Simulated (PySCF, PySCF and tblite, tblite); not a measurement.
# C7H9N: conformers and averaged spectra

Which conformers does C7H9N (`NCc1ccccc1`) populate, and what do their averaged NMR parameters look like?

Programs: PySCF 2.14.0 with density-fitted response routines of our own, and tblite 0.8.0. All values are computed, except where a source is named. Atoms count from 0 throughout.

## Step 1: The molecule as given

17 atoms, charge 0, multiplicity 1; geometry from: MMFF94s geometry.

Bonds of the start (Å): C1–C2 1.49, C1–H10 1.10, C1–H11 1.08, C2–C3 1.42, C2–C7 1.40, C3–C4 1.40, C3–H12 1.07, C4–C5 1.39, C4–H13 1.09, C5–C6 1.39, C5–H14 1.09, C6–C7 1.40, C6–H15 1.10, C7–H16 1.09, N0–C1 1.47, N0–H8 1.02, N0–H9 1.03.

## Step 2: GFN2-xTB relaxation, conformer 1

The job: settings as JSON, then the geometry in Å.

```
{"job": {"xc": "GFN2-xTB", "basis": "xTB", "kind": "relax"}, "charge": 0, "multiplicity": 1}
N      2.632200     0.208000     0.610300
C      1.859000    -0.187600    -0.576400
C      0.390000    -0.110700    -0.311800
C     -0.318000     1.090300    -0.575900
C     -1.687800     1.166800    -0.303400
C     -2.375000     0.068800     0.203600
C     -1.684500    -1.112400     0.465900
C     -0.309600    -1.198500     0.218000
H      2.346200     1.152000     0.871800
H      2.337900    -0.378800     1.398900
H      2.136500    -1.216400    -0.850600
H      2.134800     0.441000    -1.414100
H      0.199300     1.951100    -0.957100
H     -2.216000     2.092800    -0.516100
H     -3.439500     0.145600     0.407700
H     -2.220400    -1.970500     0.888000
H      0.207900    -2.129700     0.431100
```

Started as:

```
$ OMP_NUM_THREADS=1 python ens_run.py task.json out
```

The driver reads the study from task.json and runs its stages one after another.

Output:

```text
step      E/eV     max force
  0    -611.31083    1.398
  1    -611.35254    0.443
  2    -611.36637    0.273
  3    -611.37864    0.192
  4    -611.38086    0.108
  5    -611.38272    0.083
  6    -611.38364    0.082
  7    -611.38458    0.060
  8    -611.38511    0.062
  9    -611.38549    0.042
 10    -611.38582    0.048
 11    -611.38623    0.052
 12    -611.38668    0.048
 13    -611.38701    0.045
 14    -611.38720    0.025
 15    -611.38720    0.025
 16    -611.38726    0.023
 17    -611.38744    0.021
 18    -611.38748    0.018
 19    -611.38754    0.018
 20    -611.38760    0.025
 21    -611.38766    0.025
 22    -611.38770    0.014
 23    -611.38772    0.014
 24    -611.38774    0.012
 25    -611.38777    0.013
 26    -611.38779    0.011
 27    -611.38780    0.009
 28    -611.38782    0.010
 29    -611.38783    0.009
 30    -611.38784    0.006
 31    -611.38784    0.004
 32    -611.38784    0.006
 33    -611.38785    0.005
 34    -611.38785    0.003
```

Hardware: 1 thread of Arm Neoverse V1, shared host.

Relaxing gained 0.077 eV and moved the atoms by 0.03 Å on average (rms).

**GFN2-xTB relaxation, conformer 2**

The job: settings as JSON, then the geometry in Å.

```
{"job": {"xc": "GFN2-xTB", "basis": "xTB", "kind": "relax"}, "charge": 0, "multiplicity": 1}
N     -2.472500    -0.714200     0.636900
C     -1.754700    -0.343400    -0.580000
C     -0.288500    -0.076600    -0.272100
C      0.539300    -1.092100     0.176800
C      1.885700    -0.853300     0.462600
C      2.406300     0.424900     0.264900
C      1.590200     1.458300    -0.191400
C      0.247800     1.213100    -0.453000
H     -2.361400     0.029600     1.325600
H     -3.479000    -0.759500     0.429000
H     -2.223000     0.531000    -1.024500
H     -1.824800    -1.161700    -1.302600
H      0.130500    -2.096200     0.353100
H      2.528100    -1.655900     0.811900
H      3.456400     0.627400     0.480500
H      1.995700     2.452800    -0.319800
H     -0.383200     2.027600    -0.807600
```

Output:

```text
step      E/eV     max force
  0    -611.24915    0.791
  1    -611.27702    0.440
  2    -611.28905    0.301
  3    -611.30220    0.237
  4    -611.30581    0.174
  5    -611.30910    0.110
  6    -611.31152    0.104
  7    -611.31355    0.115
  8    -611.31466    0.086
  9    -611.31523    0.059
 10    -611.31556    0.045
 11    -611.31584    0.044
 12    -611.31611    0.048
 13    -611.31639    0.043
 14    -611.31670    0.050
 15    -611.31714    0.068
 16    -611.31775    0.069
 17    -611.31839    0.055
 18    -611.31883    0.048
 19    -611.31907    0.043
 20    -611.31923    0.036
 21    -611.31923    0.036
 22    -611.31931    0.031
 23    -611.31947    0.023
 24    -611.31953    0.023
 25    -611.31967    0.021
 26    -611.31974    0.017
 27    -611.31980    0.014
 28    -611.31985    0.017
 29    -611.31990    0.018
 30    -611.31994    0.018
 31    -611.31998    0.022
 32    -611.32004    0.021
 33    -611.32012    0.028
 34    -611.32021    0.026
 35    -611.32029    0.020
 36    -611.32035    0.020
 37    -611.32041    0.018
 38    -611.32046    0.018
 39    -611.32050    0.014
 40    -611.32053    0.014
 41    -611.32056    0.013
 42    -611.32060    0.016
 43    -611.32063    0.014
 44    -611.32066    0.013
 45    -611.32068    0.014
 46    -611.32071    0.016
 47    -611.32076    0.017
 48    -611.32081    0.015
 49    -611.32084    0.013
 50    -611.32088    0.015
 51    -611.32092    0.021
 52    -611.32099    0.022
 53    -611.32107    0.024
 54    -611.32113    0.021
 55    -611.32117    0.023
 56    -611.32122    0.023
 57    -611.32129    0.028
 58    -611.32137    0.036
 59    -611.32146    0.033
 60    -611.32155    0.023
 61    -611.32165    0.030
 62    -611.32178    0.039
 63    -611.32196    0.047
 64    -611.32218    0.049
 65    -611.32244    0.044
 66    -611.32274    0.046
 67    -611.32303    0.046
 68    -611.32328    0.044
 69    -611.32355    0.052
 70    -611.32390    0.054
 71    -611.32422    0.086
 72    -611.32449    0.095
 73    -611.32504    0.056
 74    -611.32545    0.031
 75    -611.32576    0.039
 76    -611.32601    0.039
 77    -611.32624    0.051
 78    -611.32652    0.038
 79    -611.32689    0.048
 80    -611.32730    0.052
 81    -611.32767    0.048
 82    -611.32798    0.034
 83    -611.32813    0.043
 84    -611.32830    0.034
 85    -611.32854    0.033
 86    -611.32874    0.028
 87    -611.32893    0.028
 88    -611.32901    0.039
 89    -611.32907    0.020
 90    -611.32911    0.016
 91    -611.32916    0.011
 92    -611.32918    0.012
 93    -611.32920    0.011
 94    -611.32922    0.010
 95    -611.32924    0.012
 96    -611.32926    0.015
 97    -611.32930    0.016
 98    -611.32935    0.018
 99    -611.32939    0.014
100    -611.32943    0.013
101    -611.32946    0.013
102    -611.32948    0.013
103    -611.32951    0.014
104    -611.32954    0.013
105    -611.32957    0.012
106    -611.32959    0.012
107    -611.32961    0.008
108    -611.32962    0.007
109    -611.32963    0.009
110    -611.32964    0.009
111    -611.32965    0.010
112    -611.32966    0.009
113    -611.32967    0.007
114    -611.32968    0.007
115    -611.32968    0.006
116    -611.32969    0.004
```

The energy fell by 0.081 eV, and the atoms moved 0.31 Å (root mean square).

## Step 3: DFT optimisation, start 1: PBE0-D3(BJ)/def2-SVP

The job: settings as JSON, then the geometry in Å.

```
{"job": {"kind": "geom", "xc": "PBE0", "basis": "def2-SVP", "d3": "d3bj", "grid": 1, "maxiter": 40}, "charge": 0, "multiplicity": 1}
N      2.620368     0.209607     0.613861
C      1.846826    -0.189249    -0.558096
C      0.355632    -0.113318    -0.335558
C     -0.335286     1.067216    -0.580094
C     -1.688680     1.160866    -0.308559
C     -2.367848     0.074415     0.216106
C     -1.687533    -1.104780     0.468023
C     -0.334221    -1.196198     0.195824
H      2.385944     1.162840     0.873336
H      2.383466    -0.385393     1.401772
H      2.139736    -1.212217    -0.809825
H      2.140227     0.467294    -1.381801
H      0.192757     1.916769    -0.991293
H     -2.215074     2.082961    -0.508407
H     -3.424733     0.146033     0.426628
H     -2.213092    -1.955916     0.876003
H      0.194509    -2.118899     0.392172
```

Output:

```text
step      E/eV     max force
  0     -8879.05780   0.8022
  1     -8879.10284   0.1911
  2     -8879.10360   0.0177
```

Wall time 31 s (1 thread of Arm Neoverse V1, shared host); peak memory 0.62 GiB.

Gain 0.046 eV; displacement 0.02 Å root mean square.

## Step 4: DFT optimisation, start 2: PBE0-D3(BJ)/def2-SVP

The job: settings as JSON, then the geometry in Å.

```
{"job": {"kind": "geom", "xc": "PBE0", "basis": "def2-SVP", "d3": "d3bj", "grid": 1, "maxiter": 40}, "charge": 0, "multiplicity": 1}
N     -2.379990    -1.000854     0.507039
C     -1.772448    -0.178463    -0.529699
C     -0.307345     0.036470    -0.252716
C      0.446598    -0.975110     0.328220
C      1.793529    -0.788859     0.580242
C      2.404456     0.408915     0.248691
C      1.660136     1.420240    -0.333407
C      0.310663     1.235682    -0.579493
H     -2.307054    -0.536218     1.406477
H     -3.363406    -1.147991     0.308985
H     -2.263654     0.802300    -0.656597
H     -1.877659    -0.722465    -1.476622
H     -0.041150    -1.903218     0.582975
H      2.370217    -1.581125     1.035301
H      3.456758     0.554489     0.444687
H      2.130630     2.357506    -0.593393
H     -0.267279     2.030731    -1.030600
```

Output:

```text
step      E/eV     max force
  0     -8879.08006   0.6239
  1     -8879.12144   0.2670
  2     -8879.12103   0.1576
  3     -8879.12370   0.0337
  4     -8879.12135   0.2659
  5     -8879.12426   0.0356
  6     -8879.12445   0.0732
  7     -8879.12460   0.0206
```

It took 82 s on 1 thread of Arm Neoverse V1, shared host; peak memory 0.62 GiB.

Relaxing gained 0.045 eV and moved the atoms by 0.08 Å on average (rms).

## Step 5: Shieldings, conformer 1: PBE0/pcSseg-1 in chloroform

The job: settings as JSON, then the geometry in Å.

```
{"job": {"xc": "PBE0", "basis": "pcSseg-1", "solvent": "chloroform", "kind": "nmr", "pop": true}, "charge": 0, "multiplicity": 1}
N      2.661069     0.205268     0.610929
C      1.859712    -0.181082    -0.539403
C      0.364797    -0.109275    -0.327731
C     -0.339468     1.073138    -0.583062
C     -1.703795     1.167428    -0.314359
C     -2.388444     0.074697     0.216340
C     -1.700777    -1.111231     0.471494
C     -0.336627    -1.199556     0.200619
H      2.418170     1.154328     0.892025
H      2.419000    -0.382314     1.407737
H      2.139889    -1.207571    -0.826889
H      2.140427     0.463081    -1.388663
H      0.191178     1.932291    -1.005718
H     -2.237403     2.097926    -0.524588
H     -3.458725     0.145325     0.425338
H     -2.232194    -1.974853     0.879561
H      0.196188    -2.135567     0.396462
```

Output:

```text
coarse grid: 14248 points
cycle   1  E = -326.3965735686  dE =  1.149e+00  |g| = 4.023e-01  |ddm| = 3.890e+00
cycle   2  E = -326.3982065744  dE = -1.633e-03  |g| = 4.217e-01  |ddm| = 8.993e-01
cycle   3  E = -326.4393582906  dE = -4.115e-02  |g| = 4.680e-02  |ddm| = 3.819e-01
cycle   4  E = -326.4396794481  dE = -3.212e-04  |g| = 2.431e-02  |ddm| = 5.930e-02
cycle   5  E = -326.4398128505  dE = -1.334e-04  |g| = 5.686e-03  |ddm| = 2.795e-02
cycle   6  E = -326.4398191340  dE = -6.283e-06  |g| = 2.682e-03  |ddm| = 7.437e-03
final grid: 137800 points
cycle   7  E = -326.4849578278  dE = -3.495e-05  |g| = 9.217e-03  |ddm| = 4.951e-02
cycle   8  E = -326.4849444870  dE =  1.334e-05  |g| = 1.174e-02  |ddm| = 2.083e-02
cycle   9  E = -326.4849792876  dE = -3.480e-05  |g| = 1.715e-03  |ddm| = 1.173e-02
cycle  10  E = -326.4849800834  dE = -7.958e-07  |g| = 2.348e-04  |ddm| = 1.636e-03
cycle  11  E = -326.4849800947  dE = -1.132e-08  |g| = 1.021e-04  |ddm| = 2.690e-04
cycle  12  E = -326.4849800969  dE = -2.211e-09  |g| = 2.185e-05  |ddm| = 1.039e-04
cycle  13  E = -326.4849800970  dE = -1.062e-10  |g| = 1.675e-06  |ddm| = 2.565e-05
converged SCF energy = -326.4849800970

GIAO shielding tensors (ppm)
atom      isotropic    diamagn.    paramagn.     s11        s22        s33       span
  0 N      211.711     318.913    -107.202    187.721    214.009    233.402     45.681
  1 C      133.132     241.912    -108.780    117.790    129.615    151.993     34.203
  2 C       31.617     261.707    -230.089    -62.766    -17.052    174.670    237.436
  3 C       50.645     252.112    -201.467    -53.847     40.484    165.299    219.146
  4 C       49.494     254.000    -204.506    -61.460     34.826    175.117    236.578
  5 C       51.910     254.221    -202.311    -58.561     36.755    177.537    236.098
  6 C       49.493     253.996    -204.504    -61.498     34.843    175.133    236.631
  7 C       50.603     252.133    -201.530    -54.002     40.303    165.508    219.511
  8 H       30.656      32.315      -1.659     24.185     29.343     38.441     14.255
  9 H       30.651      32.317      -1.665     24.162     29.328     38.464     14.302
 10 H       27.645      29.259      -1.614     23.478     27.362     32.095      8.616
 11 H       27.654      29.275      -1.621     23.454     27.400     32.108      8.654
 12 H       23.765      32.730      -8.965     20.226     22.959     28.110      7.884
 13 H       23.639      30.087      -6.449     20.274     24.150     26.493      6.219
 14 H       23.747      29.529      -5.782     20.501     24.463     26.277      5.776
 15 H       23.637      30.095      -6.459     20.270     24.146     26.495      6.225
 16 H       23.760      32.738      -8.978     20.221     22.935     28.124      7.903
```

Run time: 23 s. Hardware: 1 thread of Arm Neoverse V1, shared host; peak memory 1.1 GiB.

This run: HOMO -6.78 eV, LUMO -0.27 eV; dipole 1.42 D.

## Step 6: Single-point energy, conformer 1: PBE0/def2-TZVP in chloroform

The job, as its differences from that of step 5:

```diff
@@ -1,2 +1,2 @@
-{"job": {"xc": "PBE0", "basis": "pcSseg-1", "solvent": "chloroform", "kind": "nmr", "pop": true}, "charge": 0, "multiplicity": 1}
+{"job": {"xc": "PBE0", "basis": "def2-TZVP", "solvent": "chloroform", "kind": "sp"}, "charge": 0, "multiplicity": 1}
 N      2.661069     0.205268     0.610929
```

Output:

```text
coarse grid: 14248 points
cycle   1  E = -326.6132959046  dE =  1.133e+00  |g| = 4.356e-01  |ddm| = 3.314e+00
cycle   2  E = -326.6085124920  dE =  4.783e-03  |g| = 4.784e-01  |ddm| = 9.715e-01
cycle   3  E = -326.6622364601  dE = -5.372e-02  |g| = 4.956e-02  |ddm| = 5.512e-01
cycle   4  E = -326.6625614921  dE = -3.250e-04  |g| = 2.842e-02  |ddm| = 7.865e-02
cycle   5  E = -326.6627387617  dE = -1.773e-04  |g| = 6.461e-03  |ddm| = 2.495e-02
cycle   6  E = -326.6627475143  dE = -8.753e-06  |g| = 2.439e-03  |ddm| = 6.436e-03
final grid: 137800 points
cycle   7  E = -326.6410648425  dE = -7.786e-05  |g| = 9.248e-03  |ddm| = 1.493e-01
cycle   8  E = -326.6410516603  dE =  1.318e-05  |g| = 1.163e-02  |ddm| = 2.198e-02
cycle   9  E = -326.6410852799  dE = -3.362e-05  |g| = 1.737e-03  |ddm| = 1.167e-02
cycle  10  E = -326.6410860506  dE = -7.707e-07  |g| = 4.301e-04  |ddm| = 1.427e-03
cycle  11  E = -326.6410860949  dE = -4.434e-08  |g| = 1.173e-04  |ddm| = 4.387e-04
cycle  12  E = -326.6410860976  dE = -2.676e-09  |g| = 4.078e-05  |ddm| = 1.368e-04
cycle  13  E = -326.6410860979  dE = -3.721e-10  |g| = 3.971e-06  |ddm| = 4.290e-05
converged SCF energy = -326.6410860979
```

Run time: 23 s. Hardware: 1 thread of Arm Neoverse V1, shared host; peak memory 1.2 GiB.

Key values: HOMO -6.79 eV, LUMO -0.27 eV; dipole 1.41 D.

## Step 7: Shieldings, conformer 2: PBE0/pcSseg-1 in chloroform

The job: settings as JSON, then the geometry in Å.

```
{"job": {"xc": "PBE0", "basis": "pcSseg-1", "solvent": "chloroform", "kind": "nmr", "pop": false}, "charge": 0, "multiplicity": 1}
N     -2.400938    -1.052541     0.465270
C     -1.786550    -0.150587    -0.485955
C     -0.314808     0.050892    -0.214392
C      0.445663    -0.957357     0.386773
C      1.811161    -0.781753     0.602499
C      2.437765     0.403836     0.219801
C      1.686776     1.415998    -0.376530
C      0.320583     1.239973    -0.587045
H     -2.428163    -0.628589     1.391235
H     -3.361339    -1.257341     0.201710
H     -2.264875     0.849630    -0.556552
H     -1.892349    -0.600117    -1.490971
H     -0.060653    -1.877127     0.687886
H      2.392096    -1.578471     1.074302
H      3.508226     0.541505     0.390805
H      2.166408     2.352294    -0.672969
H     -0.266002     2.041787    -1.045778
```

Output:

```text
coarse grid: 14248 points
cycle   1  E = -326.3948934083  dE =  1.163e+00  |g| = 4.067e-01  |ddm| = 3.933e+00
cycle   2  E = -326.3948220058  dE =  7.140e-05  |g| = 4.340e-01  |ddm| = 9.548e-01
cycle   3  E = -326.4386809030  dE = -4.386e-02  |g| = 4.505e-02  |ddm| = 4.475e-01
cycle   4  E = -326.4389759216  dE = -2.950e-04  |g| = 2.369e-02  |ddm| = 5.969e-02
cycle   5  E = -326.4391024783  dE = -1.266e-04  |g| = 4.816e-03  |ddm| = 2.793e-02
cycle   6  E = -326.4391068554  dE = -4.377e-06  |g| = 2.374e-03  |ddm| = 6.347e-03
final grid: 137800 points
cycle   7  E = -326.4844028802  dE = -3.293e-05  |g| = 8.872e-03  |ddm| = 4.724e-02
cycle   8  E = -326.4843934809  dE =  9.399e-06  |g| = 1.085e-02  |ddm| = 2.039e-02
cycle   9  E = -326.4844228148  dE = -2.933e-05  |g| = 1.488e-03  |ddm| = 1.102e-02
cycle  10  E = -326.4844234115  dE = -5.967e-07  |g| = 2.407e-04  |ddm| = 1.488e-03
cycle  11  E = -326.4844234244  dE = -1.291e-08  |g| = 9.503e-05  |ddm| = 2.936e-04
cycle  12  E = -326.4844234263  dE = -1.910e-09  |g| = 2.270e-05  |ddm| = 1.042e-04
cycle  13  E = -326.4844234264  dE = -1.113e-10  |g| = 5.850e-06  |ddm| = 3.104e-05
converged SCF energy = -326.4844234264

GIAO shielding tensors (ppm)
atom      isotropic    diamagn.    paramagn.     s11        s22        s33       span
  0 N      233.143     313.771     -80.628    194.562    244.444    260.423     65.861
  1 C      135.263     242.198    -106.935    114.900    136.810    154.079     39.179
  2 C       34.582     260.109    -225.528    -64.477     -0.283    168.504    232.982
  3 C       52.518     250.279    -197.760    -57.297     32.245    182.607    239.904
  4 C       50.287     253.738    -203.451    -61.273     36.273    175.861    237.134
  5 C       52.231     253.888    -201.657    -56.596     38.035    175.253    231.849
  6 C       50.869     253.759    -202.891    -60.217     37.542    175.281    235.498
  7 C       51.899     250.741    -198.843    -53.098     43.682    165.111    218.209
  8 H       30.754      30.852      -0.098     24.627     28.661     38.975     14.348
  9 H       30.096      27.793       2.303     22.758     26.542     40.988     18.229
 10 H       27.159      30.018      -2.859     20.680     27.727     33.070     12.389
 11 H       27.208      28.481      -1.273     23.075     27.028     31.522      8.447
 12 H       22.876      31.995      -9.119     18.265     21.466     28.897     10.632
 13 H       23.612      29.943      -6.330     20.120     24.143     26.574      6.454
 14 H       23.789      29.267      -5.478     20.461     24.613     26.293      5.831
 15 H       23.732      29.606      -5.874     20.320     24.393     26.482      6.162
 16 H       23.865      32.080      -8.215     20.198     23.362     28.035      7.837
```

Wall time 21 s (1 thread of Arm Neoverse V1, shared host); peak memory 1.1 GiB.

In short: HOMO -6.75 eV, LUMO -0.18 eV; dipole 1.90 D.

## Step 8: Single-point energy, conformer 2: PBE0/def2-TZVP in chloroform

The job, as its differences from that of step 7:

```diff
@@ -1,2 +1,2 @@
-{"job": {"xc": "PBE0", "basis": "pcSseg-1", "solvent": "chloroform", "kind": "nmr", "pop": false}, "charge": 0, "multiplicity": 1}
+{"job": {"xc": "PBE0", "basis": "def2-TZVP", "solvent": "chloroform", "kind": "sp"}, "charge": 0, "multiplicity": 1}
 N     -2.400938    -1.052541     0.465270
```

Output:

```text
coarse grid: 14248 points
cycle   1  E = -326.6111735712  dE =  1.148e+00  |g| = 4.413e-01  |ddm| = 3.462e+00
cycle   2  E = -326.6041137781  dE =  7.060e-03  |g| = 4.922e-01  |ddm| = 3.022e+00
cycle   3  E = -326.6612957581  dE = -5.718e-02  |g| = 4.815e-02  |ddm| = 1.965e+00
cycle   4  E = -326.6615984738  dE = -3.027e-04  |g| = 2.804e-02  |ddm| = 1.787e-01
cycle   5  E = -326.6617716174  dE = -1.731e-04  |g| = 5.681e-03  |ddm| = 6.071e-02
cycle   6  E = -326.6617783126  dE = -6.695e-06  |g| = 2.215e-03  |ddm| = 1.035e-02
final grid: 137800 points
cycle   7  E = -326.6401967969  dE = -7.295e-05  |g| = 8.894e-03  |ddm| = 1.338e-01
cycle   8  E = -326.6401876504  dE =  9.146e-06  |g| = 1.069e-02  |ddm| = 5.242e-02
cycle   9  E = -326.6402157484  dE = -2.810e-05  |g| = 1.458e-03  |ddm| = 2.559e-02
cycle  10  E = -326.6402162701  dE = -5.217e-07  |g| = 4.277e-04  |ddm| = 1.616e-03
cycle  11  E = -326.6402163167  dE = -4.663e-08  |g| = 1.036e-04  |ddm| = 8.473e-04
cycle  12  E = -326.6402163188  dE = -2.062e-09  |g| = 4.055e-05  |ddm| = 2.213e-04
cycle  13  E = -326.6402163192  dE = -3.690e-10  |g| = 5.609e-06  |ddm| = 1.142e-04
converged SCF energy = -326.6402163192
```

Run time: 23 s. Hardware: 1 thread of Arm Neoverse V1, shared host; peak memory 1.2 GiB.

Key values: HOMO -6.74 eV, LUMO -0.18 eV; dipole 1.83 D.

[end of part 1 of 2]
